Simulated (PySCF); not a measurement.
# GeH6S2Si: core binding energies at several levels of theory, part 2 of 3

PySCF 2.14.0. Atoms count from 0.

**6. Core-electron binding energies: PBE, X2C**

The job: settings as JSON, then the geometry in Å.

```
{"job": {"kind": "xps", "xc": "PBE"}, "charge": 0, "multiplicity": 1}
Si    -1.704864     0.554974    -0.047647
S     -0.650080    -0.776973     1.280051
Ge     1.198890    -1.056870     0.071576
S      1.940551     0.904302    -0.676211
H     -3.139571     0.441250     0.343280
H     -1.261913     1.968995     0.108156
H     -1.526544     0.123888    -1.465712
H      0.921104    -1.872688    -1.199812
H      2.207552    -1.741890     1.005916
H      2.067693     1.435336     0.559896
```

Level: delta-SCF UKS PBE, pcX-2 on the ionised atom, pcseg-1 elsewhere, spin-free X2C.

The log of the run:

```text
ground state, core basis on atom 0 (Si), 153 functions
  cycle   1  E = -3185.23150867  |g| = 3.50e-01
  cycle   2  E = -3185.17101025  |g| = 5.39e-01
  cycle   3  E = -3185.26891643  |g| = 6.60e-02
  cycle   4  E = -3185.27033965  |g| = 2.77e-02
  cycle   5  E = -3185.27059936  |g| = 8.17e-03
  cycle   6  E = -3185.27062205  |g| = 2.95e-03
  cycle   7  E = -3185.27062355  |g| = 5.10e-04
  cycle   8  E = -3185.27062552  |g| = 1.11e-04
  E(ground) = -3185.27413373 Eh
hole in Si 1s of atom 0
  cycle   1  E = -3116.42289001  |g| = 4.42e+00
  cycle   2  E = -3114.56877144  |g| = 2.78e+00
  cycle   3  E = -3109.25846131  |g| = 2.21e+00
  cycle   4  E = -3113.63443966  |g| = 1.73e+00
  cycle   5  E = -3117.40187764  |g| = 3.83e-01
  cycle   6  E = -3117.29723806  |g| = 5.35e-01
  cycle   7  E = -3117.51171845  |g| = 8.44e-02
  cycle   8  E = -3117.51662397  |g| = 3.61e-02
  cycle   9  E = -3117.51752107  |g| = 8.64e-03
  cycle  10  E = -3117.51756489  |g| = 4.32e-03
  cycle  11  E = -3117.51757911  |g| = 1.76e-03
  cycle  12  E = -3117.51757940  |g| = 5.73e-04
  cycle  13  E = -3117.51758019  |g| = 9.22e-05
  E(ion) = -3117.52108834 Eh   <S^2> = 0.7516   hole on atom = 1.000   binding energy = 1843.654 eV
hole in Si 2p of atom 0
  cycle   1  E = -3181.00927435  |g| = 1.23e+00
  cycle   2  E = -3179.29538254  |g| = 1.80e+00
  cycle   3  E = -3181.03433159  |g| = 5.99e-01
  cycle   4  E = -3181.33179195  |g| = 1.56e-01
  cycle   5  E = -3181.33161592  |g| = 1.51e-01
  cycle   6  E = -3181.34698666  |g| = 3.92e-02
  cycle   7  E = -3181.34816167  |g| = 7.58e-03
  cycle   8  E = -3181.34819204  |g| = 4.11e-03
  cycle   9  E = -3181.34820319  |g| = 8.03e-04
  cycle  10  E = -3181.34820612  |g| = 2.60e-04
  E(ion) = -3181.35173510 Eh   <S^2> = 0.7523   hole on atom = 1.002   binding energy = 106.734 eV
  2p3/2 = 106.475 eV   2p1/2 = 107.101 eV
ground state, core basis on atom 1 (S), 153 functions
  cycle   1  E = -3185.33970580  |g| = 3.53e-01
  cycle   2  E = -3185.33965514  |g| = 4.85e-02
  cycle   3  E = -3185.33932646  |g| = 5.09e-02
  cycle   4  E = -3185.34003451  |g| = 1.03e-02
  cycle   5  E = -3185.34006872  |g| = 4.31e-03
  cycle   6  E = -3185.34007087  |g| = 4.11e-04
  E(ground) = -3185.34352316 Eh
hole in S 1s of atom 1
  cycle   1  E = -3093.24754341  |g| = 5.18e+00
  cycle   2  E = -3091.92914542  |g| = 2.83e+00
  cycle   3  E = -3086.31954773  |g| = 2.64e+00
  cycle   4  E = -3094.36742043  |g| = 3.75e-01
  cycle   5  E = -3094.44679668  |g| = 2.42e-01
  cycle   6  E = -3094.47800290  |g| = 9.79e-02
  cycle   7  E = -3094.48378071  |g| = 2.19e-02
  cycle   8  E = -3094.48407211  |g| = 8.44e-03
  cycle   9  E = -3094.48412481  |g| = 2.06e-03
  cycle  10  E = -3094.48412563  |g| = 3.00e-04
  E(ion) = -3094.48750699 Eh   <S^2> = 0.7513   hole on atom = 1.000   binding energy = 2472.318 eV
hole in S 2p of atom 1
  cycle   1  E = -3178.70815523  |g| = 1.54e+00
  cycle   2  E = -3177.42987538  |g| = 1.88e+00
  cycle   3  E = -3178.82972238  |g| = 6.38e-01
  cycle   4  E = -3179.12133069  |g| = 2.41e-01
  cycle   5  E = -3179.15383466  |g| = 1.11e-01
  cycle   6  E = -3179.16208948  |g| = 2.01e-02
  cycle   7  E = -3179.16231483  |g| = 1.02e-02
  cycle   8  E = -3179.16238056  |g| = 1.16e-03
  cycle   9  E = -3179.16238193  |g| = 2.95e-04
  E(ion) = -3179.16581459 Eh   <S^2> = 0.7514   hole on atom = 1.001   binding energy = 168.104 eV
  2p3/2 = 167.802 eV   2p1/2 = 169.037 eV
ground state, core basis on atom 3 (S), 153 functions
  cycle   1  E = -3185.33958039  |g| = 3.54e-01
  cycle   2  E = -3185.33962752  |g| = 4.60e-02
  cycle   3  E = -3185.33941053  |g| = 4.32e-02
  cycle   4  E = -3185.33983916  |g| = 1.39e-02
  cycle   5  E = -3185.33991334  |g| = 3.19e-03
  cycle   6  E = -3185.33991911  |g| = 4.48e-04
  E(ground) = -3185.34356249 Eh
hole in S 1s of atom 3
  cycle   1  E = -3093.23714428  |g| = 5.17e+00
  cycle   2  E = -3091.05650404  |g| = 2.91e+00
  cycle   3  E = -3082.14620197  |g| = 3.00e+00
  cycle   4  E = -3094.41324952  |g| = 2.50e-01
  cycle   5  E = -3094.38899370  |g| = 3.19e-01
  cycle   6  E = -3094.45596847  |g| = 6.49e-02
  cycle   7  E = -3094.45879671  |g| = 1.99e-02
  cycle   8  E = -3094.45906885  |g| = 3.92e-03
  cycle   9  E = -3094.45908046  |g| = 1.61e-03
  cycle  10  E = -3094.45908118  |g| = 3.70e-04
  E(ion) = -3094.46279575 Eh   <S^2> = 0.7512   hole on atom = 1.000   binding energy = 2472.992 eV
hole in S 2p of atom 3
  cycle   1  E = -3178.69880024  |g| = 1.53e+00
  cycle   2  E = -3176.43496609  |g| = 2.02e+00
  cycle   3  E = -3178.42503022  |g| = 9.28e-01
  cycle   4  E = -3179.12630664  |g| = 1.31e-01
  cycle   5  E = -3179.13101791  |g| = 1.10e-01
  cycle   6  E = -3179.13965169  |g| = 2.73e-02
  cycle   7  E = -3179.14004080  |g| = 8.82e-03
  cycle   8  E = -3179.14009953  |g| = 2.54e-03
  cycle   9  E = -3179.14010429  |g| = 6.98e-04
  cycle  10  E = -3179.14010501  |g| = 1.76e-04
  E(ion) = -3179.14375235 Eh   <S^2> = 0.7513   hole on atom = 1.001   binding energy = 168.705 eV
  2p3/2 = 168.431 eV   2p1/2 = 169.671 eV
```

It took 35 s on 1 thread of Arm Neoverse N1, shared host; peak memory 0.49 GiB.

The holes in one table. −ε is the ground-state orbital energy:

| hole | stands for | environment | ΔSCF (eV; 2p as the shell's mean) | −ε (eV) | ⟨S²⟩ |
| --- | --- | --- | --- | --- | --- |
| Si1s on Si0 | Si0 | silicon bonded to S, 3 H | 1843.65 | 1784.1 | 0.752 |
| Si2p on Si0 | Si0 | silicon bonded to S, 3 H | 106.68 | 94.7 | 0.752 |
| S1s on S1 | S1 | sulfur bonded to Ge, Si | 2472.32 | 2402.9 | 0.751 |
| S2p on S1 | S1 | sulfur bonded to Ge, Si | 168.21 | 154.8 | 0.751 |
| S1s on S3 | S3 | sulfur bonded to Ge, H | 2472.99 | 2403.2 | 0.751 |
| S2p on S3 | S3 | sulfur bonded to Ge, H | 168.84 | 155.0 | 0.751 |

With the spin-orbit splitting: Si0 2p3/2 106.48, 2p1/2 107.10 eV; S1 2p3/2 167.80, 2p1/2 169.04 eV; S3 2p3/2 168.43, 2p1/2 169.67 eV. The table gives each 2p level as the mean over the whole 2p shell (two parts 2p3/2, one part 2p1/2), which differs a little from the single hole in the log.

**7. X-ray photoelectron lines: HF, X2C**

The job, as its differences from that of step 6:

```diff
@@ -1,2 +1,2 @@
-{"job": {"kind": "xps", "xc": "PBE"}, "charge": 0, "multiplicity": 1}
+{"job": {"kind": "xps", "xc": "HF"}, "charge": 0, "multiplicity": 1}
 Si    -1.704864     0.554974    -0.047647
```

Level: delta-SCF UKS HF, pcX-2 on the ionised atom, pcseg-1 elsewhere, spin-free X2C.

The log of the run:

```text
ground state, core basis on atom 0 (Si), 153 functions
  cycle   1  E = -3182.31127499  |g| = 3.89e-01
  cycle   2  E = -3182.36923805  |g| = 1.53e-01
  cycle   3  E = -3182.37735434  |g| = 3.93e-02
  cycle   4  E = -3182.37827519  |g| = 7.80e-03
  cycle   5  E = -3182.37831800  |g| = 2.46e-03
  cycle   6  E = -3182.37832287  |g| = 7.64e-04
  cycle   7  E = -3182.37832341  |g| = 1.82e-04
  E(ground) = -3182.37832341 Eh
hole in Si 1s of atom 0
  cycle   1  E = -3113.40601536  |g| = 4.32e+00
  cycle   2  E = -3114.33813182  |g| = 1.03e+00
  cycle   3  E = -3114.45780467  |g| = 1.14e-01
  cycle   4  E = -3114.46328033  |g| = 3.15e-02
  cycle   5  E = -3114.46393856  |g| = 6.55e-03
  cycle   6  E = -3114.46401383  |g| = 3.11e-03
  cycle   7  E = -3114.46403590  |g| = 1.73e-03
  cycle   8  E = -3114.46404493  |g| = 8.27e-04
  cycle   9  E = -3114.46404748  |g| = 3.48e-04
  E(ion) = -3114.46404748 Eh   <S^2> = 0.7555   hole on atom = 1.000   binding energy = 1848.042 eV
hole in Si 2p of atom 0
  cycle   1  E = -3178.11948593  |g| = 1.20e+00
  cycle   2  E = -3178.40088770  |g| = 4.26e-01
  cycle   3  E = -3178.44479003  |g| = 4.50e-02
  cycle   4  E = -3178.44615366  |g| = 1.77e-02
  cycle   5  E = -3178.44648280  |g| = 7.37e-03
  cycle   6  E = -3178.44662101  |g| = 4.03e-03
  cycle   7  E = -3178.44667099  |g| = 2.07e-03
  cycle   8  E = -3178.44668757  |g| = 8.33e-04
  cycle   9  E = -3178.44669013  |g| = 2.53e-04
  E(ion) = -3178.44669013 Eh   <S^2> = 0.7667   hole on atom = 1.002   binding energy = 106.985 eV
  2p3/2 = 106.774 eV   2p1/2 = 107.368 eV
ground state, core basis on atom 1 (S), 153 functions
  cycle   1  E = -3182.44655739  |g| = 9.80e-02
  cycle   2  E = -3182.44676032  |g| = 8.23e-03
  cycle   3  E = -3182.44677186  |g| = 2.34e-03
  cycle   4  E = -3182.44677364  |g| = 7.59e-04
  cycle   5  E = -3182.44677406  |g| = 2.34e-04
  E(ground) = -3182.44677406 Eh
hole in S 1s of atom 1
  cycle   1  E = -3090.20921536  |g| = 5.05e+00
  cycle   2  E = -3091.24517852  |g| = 1.16e+00
  cycle   3  E = -3091.40371842  |g| = 1.39e-01
  cycle   4  E = -3091.40962270  |g| = 2.43e-02
  cycle   5  E = -3091.40989611  |g| = 4.32e-03
  cycle   6  E = -3091.40991878  |g| = 1.88e-03
  cycle   7  E = -3091.40992438  |g| = 8.89e-04
  cycle   8  E = -3091.40992626  |g| = 3.11e-04
  E(ion) = -3091.40992626 Eh   <S^2> = 0.7538   hole on atom = 1.000   binding energy = 2477.239 eV
hole in S 2p of atom 1
  cycle   1  E = -3175.81508943  |g| = 1.50e+00
  cycle   2  E = -3176.18383543  |g| = 5.75e-01
  cycle   3  E = -3176.25644120  |g| = 3.10e-02
  cycle   4  E = -3176.25707236  |g| = 1.11e-02
  cycle   5  E = -3176.25717529  |g| = 4.20e-03
  cycle   6  E = -3176.25720025  |g| = 1.58e-03
  cycle   7  E = -3176.25720429  |g| = 5.38e-04
  cycle   8  E = -3176.25720489  |g| = 2.37e-04
  E(ion) = -3176.25720489 Eh   <S^2> = 0.7581   hole on atom = 1.001   binding energy = 168.427 eV
  2p3/2 = 168.047 eV   2p1/2 = 169.232 eV
ground state, core basis on atom 3 (S), 153 functions
  cycle   1  E = -3182.44560316  |g| = 9.90e-02
  cycle   2  E = -3182.44582096  |g| = 9.12e-03
  cycle   3  E = -3182.44583501  |g| = 2.71e-03
  cycle   4  E = -3182.44583734  |g| = 8.06e-04
  cycle   5  E = -3182.44583776  |g| = 2.39e-04
  E(ground) = -3182.44583776 Eh
hole in S 1s of atom 3
  cycle   1  E = -3090.19193273  |g| = 5.05e+00
  cycle   2  E = -3091.23418441  |g| = 1.14e+00
  cycle   3  E = -3091.37303385  |g| = 1.23e-01
  cycle   4  E = -3091.37726190  |g| = 2.19e-02
  cycle   5  E = -3091.37750740  |g| = 5.16e-03
  cycle   6  E = -3091.37753920  |g| = 2.39e-03
  cycle   7  E = -3091.37754889  |g| = 1.19e-03
  cycle   8  E = -3091.37755241  |g| = 5.63e-04
  cycle   9  E = -3091.37755325  |g| = 2.62e-04
  E(ion) = -3091.37755325 Eh   <S^2> = 0.7539   hole on atom = 1.000   binding energy = 2478.094 eV
hole in S 2p of atom 3
  cycle   1  E = -3175.79930294  |g| = 1.49e+00
  cycle   2  E = -3176.16845503  |g| = 5.47e-01
  cycle   3  E = -3176.22707831  |g| = 3.16e-02
  cycle   4  E = -3176.22773809  |g| = 1.23e-02
  cycle   5  E = -3176.22786381  |g| = 4.68e-03
  cycle   6  E = -3176.22789534  |g| = 1.67e-03
  cycle   7  E = -3176.22790001  |g| = 6.46e-04
  cycle   8  E = -3176.22790088  |g| = 3.34e-04
  E(ion) = -3176.22790088 Eh   <S^2> = 0.7575   hole on atom = 1.001   binding energy = 169.199 eV
  2p3/2 = 168.824 eV   2p1/2 = 170.009 eV
```

Run time: 56 s. Hardware: 1 thread of Arm Neoverse N1, shared host; peak memory 0.65 GiB.

The holes in one table. −ε is the ground-state orbital energy:

| hole | stands for | environment | ΔSCF (eV; 2p as the shell's mean) | −ε (eV) | ⟨S²⟩ |
| --- | --- | --- | --- | --- | --- |
| Si1s on Si0 | Si0 | silicon bonded to S, 3 H | 1848.04 | 1876.8 | 0.756 |
| Si2p on Si0 | Si0 | silicon bonded to S, 3 H | 106.97 | 115.9 | 0.767 |
| S1s on S1 | S1 | sulfur bonded to Ge, Si | 2477.24 | 2509.9 | 0.754 |
| S2p on S1 | S1 | sulfur bonded to Ge, Si | 168.44 | 180.5 | 0.758 |
| S1s on S3 | S3 | sulfur bonded to Ge, H | 2478.09 | 2510.4 | 0.754 |
| S2p on S3 | S3 | sulfur bonded to Ge, H | 169.22 | 180.9 | 0.757 |

With the spin-orbit splitting: Si0 2p3/2 106.77, 2p1/2 107.37 eV; S1 2p3/2 168.05, 2p1/2 169.23 eV; S3 2p3/2 168.82, 2p1/2 170.01 eV. The table gives each 2p level as the mean over the whole 2p shell (two parts 2p3/2, one part 2p1/2), which differs a little from the single hole in the log.

**8. X-ray photoelectron lines: SCAN, X2C**

The job, as its differences from that of step 7:

```diff
@@ -1,2 +1,2 @@
-{"job": {"kind": "xps", "xc": "HF"}, "charge": 0, "multiplicity": 1}
+{"job": {"kind": "xps", "basis": "pcX-1"}, "charge": 0, "multiplicity": 1}
 Si    -1.704864     0.554974    -0.047647
```

Method: delta-SCF UKS SCAN, pcX-1 on the ionised atom, pcseg-1 elsewhere, spin-free X2C.

The log of the run:

```text
ground state, core basis on atom 0 (Si), 133 functions
  cycle   1  E = -3186.05027405  |g| = 3.62e-01
  cycle   2  E = -3185.99655278  |g| = 5.37e-01
  cycle   3  E = -3186.09030902  |g| = 5.56e-02
  cycle   4  E = -3186.09128151  |g| = 2.77e-02
  cycle   5  E = -3186.09153325  |g| = 7.45e-03
  cycle   6  E = -3186.09155223  |g| = 3.03e-03
  cycle   7  E = -3186.09155437  |g| = 7.21e-04
  cycle   8  E = -3186.09155655  |g| = 1.61e-04
  E(ground) = -3186.23920357 Eh
hole in Si 1s of atom 0
  cycle   1  E = -3117.13806192  |g| = 4.35e+00
  cycle   2  E = -3116.15392589  |g| = 2.38e+00
  cycle   3  E = -3113.69010602  |g| = 1.94e+00
  cycle   4  E = -3118.08043687  |g| = 4.01e-01
  cycle   5  E = -3118.08706018  |g| = 3.99e-01
  cycle   6  E = -3118.19193802  |g| = 1.08e-01
  cycle   7  E = -3118.20077961  |g| = 2.97e-02
  cycle   8  E = -3118.20132869  |g| = 1.20e-02
  cycle   9  E = -3118.20141835  |g| = 4.31e-03
  cycle  10  E = -3118.20143041  |g| = 1.19e-03
  cycle  11  E = -3118.20143198  |g| = 2.83e-04
  E(ion) = -3118.35876017 Eh   <S^2> = 0.7526   hole on atom = 1.000   binding energy = 1847.121 eV
hole in Si 2p of atom 0
  cycle   1  E = -3181.79453094  |g| = 1.23e+00
  cycle   2  E = -3180.94437410  |g| = 1.43e+00
  cycle   3  E = -3181.92972676  |g| = 4.78e-01
  cycle   4  E = -3182.11239757  |g| = 1.28e-01
  cycle   5  E = -3182.11645507  |g| = 9.57e-02
  cycle   6  E = -3182.12259575  |g| = 2.86e-02
  cycle   7  E = -3182.12320935  |g| = 4.54e-03
  cycle   8  E = -3182.12321613  |g| = 2.25e-03
  cycle   9  E = -3182.12322039  |g| = 5.52e-04
  cycle  10  E = -3182.12322346  |g| = 2.73e-04
  E(ion) = -3182.28351005 Eh   <S^2> = 0.7525   hole on atom = 1.002   binding energy = 107.640 eV
  2p3/2 = 107.387 eV   2p1/2 = 108.009 eV
ground state, core basis on atom 1 (S), 133 functions
  cycle   1  E = -3186.13884771  |g| = 2.63e-01
  cycle   2  E = -3186.13826393  |g| = 6.57e-02
  cycle   3  E = -3186.13699802  |g| = 9.36e-02
  cycle   4  E = -3186.13974461  |g| = 9.08e-03
  cycle   5  E = -3186.13976470  |g| = 4.30e-03
  cycle   6  E = -3186.13976940  |g| = 3.74e-04
  E(ground) = -3186.31421068 Eh
hole in S 1s of atom 1
  cycle   1  E = -3093.90261586  |g| = 5.08e+00
  cycle   2  E = -3093.80591951  |g| = 2.28e+00
  cycle   3  E = -3093.77354819  |g| = 1.43e+00
  cycle   4  E = -3095.08116812  |g| = 3.00e-01
  cycle   5  E = -3095.13148113  |g| = 1.15e-01
  cycle   6  E = -3095.13851508  |g| = 3.97e-02
  cycle   7  E = -3095.13947818  |g| = 7.70e-03
  cycle   8  E = -3095.13949956  |g| = 5.08e-03
  cycle   9  E = -3095.13951465  |g| = 1.40e-03
  cycle  10  E = -3095.13951567  |g| = 2.60e-04
  E(ion) = -3095.30618876 Eh   <S^2> = 0.7513   hole on atom = 1.000   binding energy = 2476.454 eV
hole in S 2p of atom 1
  cycle   1  E = -3179.45912134  |g| = 1.52e+00
  cycle   2  E = -3179.05720684  |g| = 1.43e+00
  cycle   3  E = -3179.74285447  |g| = 4.83e-01
  cycle   4  E = -3179.89836844  |g| = 1.72e-01
  cycle   5  E = -3179.91556979  |g| = 7.02e-02
  cycle   6  E = -3179.91880060  |g| = 1.38e-02
  cycle   7  E = -3179.91891441  |g| = 6.06e-03
  cycle   8  E = -3179.91893965  |g| = 9.42e-04
  cycle   9  E = -3179.91894003  |g| = 3.77e-04
  E(ion) = -3180.10089881 Eh   <S^2> = 0.7533   hole on atom = 1.001   binding energy = 169.073 eV
  2p3/2 = 168.812 eV   2p1/2 = 170.046 eV
ground state, core basis on atom 3 (S), 133 functions
  cycle   1  E = -3186.13938116  |g| = 2.65e-01
  cycle   2  E = -3186.13768859  |g| = 8.66e-02
  cycle   3  E = -3186.13485537  |g| = 1.25e-01
  cycle   4  E = -3186.14033510  |g| = 4.30e-03
  cycle   5  E = -3186.14033346  |g| = 1.51e-03
  cycle   6  E = -3186.14033567  |g| = 3.53e-04
  E(ground) = -3186.31447804 Eh
hole in S 1s of atom 3
  cycle   1  E = -3093.89245461  |g| = 5.08e+00
  cycle   2  E = -3092.38618245  |g| = 2.48e+00
  cycle   3  E = -3084.57246675  |g| = 2.71e+00
  cycle   4  E = -3095.04680670  |g| = 3.05e-01
  cycle   5  E = -3095.01378169  |g| = 3.90e-01
  cycle   6  E = -3095.11015408  |g| = 6.36e-02
  cycle   7  E = -3095.11292768  |g| = 2.21e-02
  cycle   8  E = -3095.11325488  |g| = 4.74e-03
  cycle   9  E = -3095.11326809  |g| = 1.88e-03
  cycle  10  E = -3095.11327137  |g| = 4.92e-04
  E(ion) = -3095.28069355 Eh   <S^2> = 0.7514   hole on atom = 1.000   binding energy = 2477.155 eV
hole in S 2p of atom 3
  cycle   1  E = -3179.45063048  |g| = 1.51e+00
  cycle   2  E = -3177.66196931  |g| = 1.71e+00
  cycle   3  E = -3179.21625084  |g| = 9.11e-01
  cycle   4  E = -3179.87257742  |g| = 1.56e-01
  cycle   5  E = -3179.88951275  |g| = 9.37e-02
  cycle   6  E = -3179.89506232  |g| = 3.10e-02
  cycle   7  E = -3179.89560360  |g| = 1.25e-02
  cycle   8  E = -3179.89571060  |g| = 3.43e-03
  cycle   9  E = -3179.89572040  |g| = 9.68e-04
  cycle  10  E = -3179.89571820  |g| = 3.56e-04
  E(ion) = -3180.07874760 Eh   <S^2> = 0.7530   hole on atom = 1.001   binding energy = 169.683 eV
  2p3/2 = 169.464 eV   2p1/2 = 170.708 eV
```

It took 41 s on 1 thread of Arm Neoverse N1, shared host; peak memory 0.43 GiB.

Binding energies by hole, beside the orbital energy of the ground state; the difference holds orbital relaxation and, for a density functional, its self-interaction error:

| hole | stands for | environment | ΔSCF (eV; 2p as the shell's mean) | −ε (eV) | ⟨S²⟩ |
| --- | --- | --- | --- | --- | --- |
| Si1s on Si0 | Si0 | silicon bonded to S, 3 H | 1847.12 | 1794.1 | 0.753 |
| Si2p on Si0 | Si0 | silicon bonded to S, 3 H | 107.59 | 97.0 | 0.752 |
| S1s on S1 | S1 | sulfur bonded to Ge, Si | 2476.45 | 2414.9 | 0.751 |
| S2p on S1 | S1 | sulfur bonded to Ge, Si | 169.22 | 158.1 | 0.753 |
| S1s on S3 | S3 | sulfur bonded to Ge, H | 2477.16 | 2415.2 | 0.751 |
| S2p on S3 | S3 | sulfur bonded to Ge, H | 169.88 | 158.4 | 0.753 |

With the spin-orbit splitting: Si0 2p3/2 107.39, 2p1/2 108.01 eV; S1 2p3/2 168.81, 2p1/2 170.05 eV; S3 2p3/2 169.46, 2p1/2 170.71 eV. The table gives each 2p level as the mean over the whole 2p shell (two parts 2p3/2, one part 2p1/2), which differs a little from the single hole in the log.

(Part 2 of 3 ends here.)
